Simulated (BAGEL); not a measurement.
**BGePH5 (SMILES B[P][GeH3]) at UHF/6-31G(d) (density fitting with qzvpp-jkfit, spherical functions)**

Aim: the vertical ionisation energy of BGePH5 at UHF/6-31G* (density fitting with qzvpp-jkfit, spherical functions), from 2 runs. 

The results are computed with BAGEL 1.2.2.

2 further runs of the same task are left out: 2 set aside as unsound or not needed.

### 1 The structure to begin with

BGePH5: 8 atoms, total charge 0, spin state doublet. SMILES: `B[P][GeH3]`. Geometry: a GFN2-xTB relaxation, a rough one for these elements and not checked as a minimum.

Bond lengths: B1–P2 1.835 Å, P2–Ge3 2.291 Å, B1–H4 1.172 Å, B1–H5 1.171 Å, Ge3–H6 1.506 Å, Ge3–H7 1.502 Å, Ge3–H8 1.507 Å. Angles: B1–P2–Ge3 99.5°, P2–B1–H4 120.7°, P2–B1–H5 120.1°, P2–Ge3–H6 117.3°, P2–Ge3–H7 108.3°, P2–Ge3–H8 113.4°, H4–B1–H5 119.0°, H6–Ge3–H7 105.7°, H6–Ge3–H8 105.2°, H7–Ge3–H8 106.2°.

### 2 A single-point energy at UHF/6-31G(d) (density fitting with qzvpp-jkfit, spherical functions)

Contents of hf.json:

```json
{ "bagel" : [

{
  "title" : "molecule",
  "basis" : "6-31gs.json",
  "df_basis" : "qzvpp-jkfit",
  "angstrom" : true,
  "geometry" : [
    { "atom" : "B", "xyz" : [   -0.915820,    1.192310,   -1.031340 ] },
    { "atom" : "P", "xyz" : [    0.575860,    0.166820,   -1.331950 ] },
    { "atom" : "Ge", "xyz" : [    0.733970,   -0.877050,    0.701140 ] },
    { "atom" : "H", "xyz" : [   -1.905300,    0.707160,   -0.631920 ] },
    { "atom" : "H", "xyz" : [   -0.917620,    2.326630,   -1.321430 ] },
    { "atom" : "H", "xyz" : [    0.504120,   -0.036160,    1.929500 ] },
    { "atom" : "H", "xyz" : [    2.124610,   -1.428150,    0.840220 ] },
    { "atom" : "H", "xyz" : [   -0.199820,   -2.051580,    0.845790 ] }
  ]
},
{ "title" : "uhf", "nopen" : 1 },
{ "title" : "print", "file" : "orbitals.molden", "orbitals" : true }

]}
```

The basis set 6-31G* is read from a file made from the Basis Set Exchange's data (not shown).

Started as:

```console
$ BAGEL_NUM_THREADS=1 BAGEL hf.json > hf.out
```

Log:

```text
* using 1 threads per process

  ===============================================================
  ===============================================================

  *** Geometry ***

  { "atom" : "B", "xyz" : [     -1.730649,      2.253139,     -1.948950 ] },
  { "atom" : "P", "xyz" : [      1.088218,      0.315244,     -2.517021 ] },
  { "atom" : "Ge", "xyz" : [      1.387002,     -1.657384,      1.324963 ] },
  { "atom" : "H", "xyz" : [     -3.600495,      1.336339,     -1.194156 ] },
  { "atom" : "H", "xyz" : [     -1.734050,      4.396693,     -2.497141 ] },
  { "atom" : "H", "xyz" : [      0.952649,     -0.068332,      3.646227 ] },
  { "atom" : "H", "xyz" : [      4.014931,     -2.698812,      1.587786 ] },
  { "atom" : "H", "xyz" : [     -0.377605,     -3.876924,      1.598311 ] },

  Number of auxiliary basis functions:      559

  Since a DF basis is specified, we compute 2- and 3-index integrals:
    o Being stored without compression. Storage requirement is 0.024 GB

  Number of basis functions:       74
  Number of electrons      :       57

    * METHOD: MOLECULE                             0.31

  *** Open-shell HF ***

  === Nuclear Repulsion ===
   223.8851085292

      * DIIS with orbital gradients will be used.

  === UHF iteration (6-31gs.json) ===
      0      -2443.27485255          0.01627520           0.16
      1      -2443.33171739          0.00602436           0.15
      2      -2443.33996563          0.00257920           0.18
      3      -2443.34158339          0.00126268           0.17
      4      -2443.34222791          0.00039684           0.19
      5      -2443.34235266          0.00020215           0.18
      6      -2443.34242314          0.00009783           0.18
      7      -2443.34244123          0.00007172           0.17
      8      -2443.34245666          0.00003466           0.17
      9      -2443.34245954          0.00001766           0.16
     10      -2443.34246027          0.00000852           0.14
     11      -2443.34246042          0.00000468           0.14
     12      -2443.34246046          0.00000268           0.14
     13      -2443.34246046          0.00000097           0.14
     14      -2443.34246047          0.00000058           0.14
     15      -2443.34246047          0.00000037           0.14
     16      -2443.34246047          0.00000021           0.14
     17      -2443.34246047          0.00000014           0.14
     18      -2443.34246047          0.00000009           0.14
     19      -2443.34246047          0.00000006           0.14
     20      -2443.34246047          0.00000003           0.14
     21      -2443.34246047          0.00000002           0.14
     22      -2443.34246047          0.00000001           0.15
    * SCF iteration converged.

    * S^2 (UHF) is 0.7612

    * Permanent dipole moment:
           (    0.144331,    -0.066114,    -0.289059) a.u.

    * METHOD: UHF                                  3.86

    * METHOD: PRINT                                0.01

  ===============================================================
```

Wall time 4.5 s (1 thread of Arm Neoverse V2, shared host); peak memory 0.12 GiB.

### 3 The singlet cation

Contents of hf.json:

```json
{ "bagel": [

{
  "title": "molecule",
  "basis": "6-31gs.json",
  "df_basis": "qzvpp-jkfit",
  "angstrom": true,
  "geometry": [
    { "atom": "B", "xyz": [   -0.915820,    1.192310,   -1.031340 ] },
    { "atom": "P", "xyz": [    0.575860,    0.166820,   -1.331950 ] },
    { "atom": "Ge", "xyz": [    0.733970,   -0.877050,    0.701140 ] },
    { "atom": "H", "xyz": [   -1.905300,    0.707160,   -0.631920 ] },
    { "atom": "H", "xyz": [   -0.917620,    2.326630,   -1.321430 ] },
    { "atom": "H", "xyz": [    0.504120,   -0.036160,    1.929500 ] },
    { "atom": "H", "xyz": [    2.124610,   -1.428150,    0.840220 ] },
    { "atom": "H", "xyz": [   -0.199820,   -2.051580,    0.845790 ] }
  ]
},
{
  "title": "hf",
  "charge": 1
},
{
  "title": "print",
  "file": "orbitals.molden",
  "orbitals": true
}

]}
```

The basis set 6-31G* is read from a file made from the Basis Set Exchange's data (not shown).

Started as:

```console
$ BAGEL_NUM_THREADS=1 BAGEL hf.json > hf.out
```

Log:

```text
* using 1 threads per process

  ===============================================================
  ===============================================================

  *** Geometry ***

  { "atom" : "B", "xyz" : [     -1.730649,      2.253139,     -1.948950 ] },
  { "atom" : "P", "xyz" : [      1.088218,      0.315244,     -2.517021 ] },
  { "atom" : "Ge", "xyz" : [      1.387002,     -1.657384,      1.324963 ] },
  { "atom" : "H", "xyz" : [     -3.600495,      1.336339,     -1.194156 ] },
  { "atom" : "H", "xyz" : [     -1.734050,      4.396693,     -2.497141 ] },
  { "atom" : "H", "xyz" : [      0.952649,     -0.068332,      3.646227 ] },
  { "atom" : "H", "xyz" : [      4.014931,     -2.698812,      1.587786 ] },
  { "atom" : "H", "xyz" : [     -0.377605,     -3.876924,      1.598311 ] },

  Number of auxiliary basis functions:      559

  Since a DF basis is specified, we compute 2- and 3-index integrals:
    o Being stored without compression. Storage requirement is 0.024 GB

  Number of basis functions:       74
  Number of electrons      :       57

    * METHOD: MOLECULE                             0.30

  *** RHF ***

  === Nuclear Repulsion ===
   223.8851085292

      * DIIS with orbital gradients will be used.

  === RHF iteration (6-31gs.json) ===
      0      -2442.93989255          0.00955898           0.07
      1      -2443.01229721          0.00367985           0.07
      2      -2443.02121296          0.00151027           0.07
      3      -2443.02317800          0.00053501           0.07
      4      -2443.02350639          0.00027721           0.07
      5      -2443.02366458          0.00014042           0.07
      6      -2443.02372277          0.00008988           0.08
      7      -2443.02375890          0.00003644           0.07
      8      -2443.02376418          0.00001286           0.07
      9      -2443.02376456          0.00000582           0.07
     10      -2443.02376461          0.00000300           0.07
     11      -2443.02376462          0.00000143           0.07
     12      -2443.02376462          0.00000079           0.07
     13      -2443.02376462          0.00000043           0.07
     14      -2443.02376462          0.00000025           0.07
     15      -2443.02376463          0.00000017           0.07
     16      -2443.02376463          0.00000010           0.07
     17      -2443.02376463          0.00000005           0.07
     18      -2443.02376463          0.00000002           0.07
     19      -2443.02376463          0.00000001           0.07
    * SCF iteration converged.

    * Permanent dipole moment:
           (    0.484899,    -0.926362,     1.047178) a.u.

    * METHOD: HF                                   1.62

    * METHOD: PRINT                                0.01

  ===============================================================
```

It took 2.2 s on 1 thread of Arm Neoverse V2, shared host; peak memory 0.13 GiB.

### 4 Summary of results

Level: UHF/6-31G* (density fitting with qzvpp-jkfit, spherical functions).

| quantity | value |
| --- | --- |
| doublet BGePH5: total energy | -2443.34246 Eh |
| doublet BGePH5: dipole moment | 0.84 D |
| doublet BGePH5: ⟨S²⟩ | 0.761 |
| singlet cation: total energy | -2443.02376 Eh |
| singlet cation: HOMO energy | -16.90 eV |
| singlet cation: LUMO energy | -7.57 eV |
| singlet cation: HOMO–LUMO gap | 9.33 eV |
| vertical ionisation energy (to the singlet cation) | 8.672 eV |

In words: Removing an electron at fixed nuclei costs 8.67 eV (837 kJ/mol). Only the singlet of the ionised species was computed; a triplet could lie lower.
